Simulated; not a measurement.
# CHGeN (singlet): the correlation ladder, cc-pVDZ

The task here is to estimate one member of a computed series from the others.

Program: an electronic-structure code, Gaussian basis. Level of theory: cc-pVDZ, core rule «outside noble gas», up to 16 orbitals frozen. These are calculated values, not measurements.

The runs, in order: UHF; CCSD(T) on RHF; CCSD(T) on UHF; BCCD(T) on RHF; CISD; CCSDT(Q) on RHF; CCSDT(Q) on UHF; CASSCF and MRCISD+Q, 8 electrons in 8 orbitals; CASSCF and MRCISD+Q(relaxed), 8 electrons in 8 orbitals; CASSCF and NEVPT2, 8 electrons in 8 orbitals.

22 further runs of the same task are left out: 10 that didn't finish, 12 set aside as unsound or not needed.

### The system

The geometry is a PBE0/def2-TZVP stationary point (not a proven minimum) of the parent state, kept for this charge and spin. No spin-orbit coupling is included. The filled d shell of Ge may be among the frozen orbitals whatever the setting's name suggests; the logs give the count.

4 atoms, charge 0, spin multiplicity 1.

Atoms are counted from 1 here; the program's logs count them from 0.

Bond lengths: C1–Ge2 1.761 Å, C1–H4 1.081 Å, Ge2–N3 1.714 Å. Angles: Ge2–C1–H4 142.6°, C1–Ge2–N3 153.3°.

Set-up of the first run:

Input file in.yaml:

```yaml
crystal:
  periodic: [false, false, false]
  atoms:
    - {symbol: C, position_ang: [0.000000, -0.329717, 1.708835]}
    - {symbol: Ge, position_ang: [0.000000, 0.104328, 0.002227]}
    - {symbol: N, position_ang: [0.000000, -0.265212, -1.671357]}
    - {symbol: H, position_ang: [0.000000, 0.095735, 2.702665]}
basis:
  gaussian: {orbitals: cc-pVDZ}
magnetization: {spin_polarized: true, initial_magnetization: 0}
hamiltonian: {xc: hf}
output: {orbitals: {seedname: orbitals}}
```

Command:

```console
> dft run in.yaml --threads 1 --pin off --events-out ev --progress --plain --max-ram 2393MiB
```

Steps of the session up to this table: UHF; CCSD(T) on RHF; CCSD(T) on UHF; BCCD(T) on RHF; CISD; CCSDT(Q) on RHF; CCSDT(Q) on UHF; CASSCF and MRCISD+Q, 8 electrons in 8 orbitals; CASSCF and MRCISD+Q(relaxed), 8 electrons in 8 orbitals; CASSCF and NEVPT2, 8 electrons in 8 orbitals.

One of the session's tables, all rows but one given; the rest of the session is left out.

```
                    method  from RCCSDT(Q) (kJ/mol)
                       RHF                  +1205.6
                      RMP2                        ?
                      UMP2                   +246.3
                     RCCSD                   +116.1
                     UCCSD                    +49.4
                  RCCSD(T)                    +25.1
                  UCCSD(T)                    -17.7
                   BCCD(T)                    +26.7
                    RCCSDT                    +23.6
                    UCCSDT                    -44.7
                 RCCSDT(Q)                        0
                 UCCSDT(Q)                    -66.8
           CASSCF frontier                   +758.6
           NEVPT2 frontier                   +136.8
           MRCISD frontier                    +93.4
         MRCISD+Q frontier                    +23.4
MRCISD+Q(relaxed) frontier                    +18.3
```

**Question.** Estimate the row for RMP2.

The run gave: from RCCSDT(Q) (kJ/mol): +187.7. In the column «from RCCSDT(Q) (kJ/mol)» it lies between NEVPT2 frontier (+136.8) and UMP2 (+246.3).

Not comparable, so not listed: CISD (they don't share determinant, frozen orbitals or solution with the rows shown, or repeat one).

Caveats from the session: The determinant is far from a pure spin state, so its energy mixes those of several spin states (harmless only where they are near-degenerate, as at dissociation). The report flags that the cluster equations may have other roots. Left out of the table: UHF (another determinant or state than the rows shown). The program flags RCCSD(T), UCCSD(T), BCCD(T), RCCSDT(Q), UCCSDT(Q) as in doubt, so the zero of the table is itself unsure. Warnings: restricted reference is unstable; spin contamination; coupled cluster took another determinant than the lowest; large T1 diagnostic. Restricted and unrestricted rows rest on different reference determinants; where their highest levels disagree by more than a few hundredths of an eV, they describe different states and don't form one ladder. Warnings in the runs' records: large orbital response.

Cost: 10 timed runs behind this (inputs of 4 atoms) took 4.1 s to 6.2 min of wall time each (median 22 s), on one thread of Arm Neoverse V2. Of these: BCCD(T)/cc-pVDZ, 19 s; CCSD(T)/cc-pVDZ (2 runs), 29 s to 1.7 min each; CCSDT(Q)/cc-pVDZ (2 runs), 46 s to 6.2 min each. This isn't a like-for-like benchmark. The hosts were shared, so the times are rough. The program was a development build.
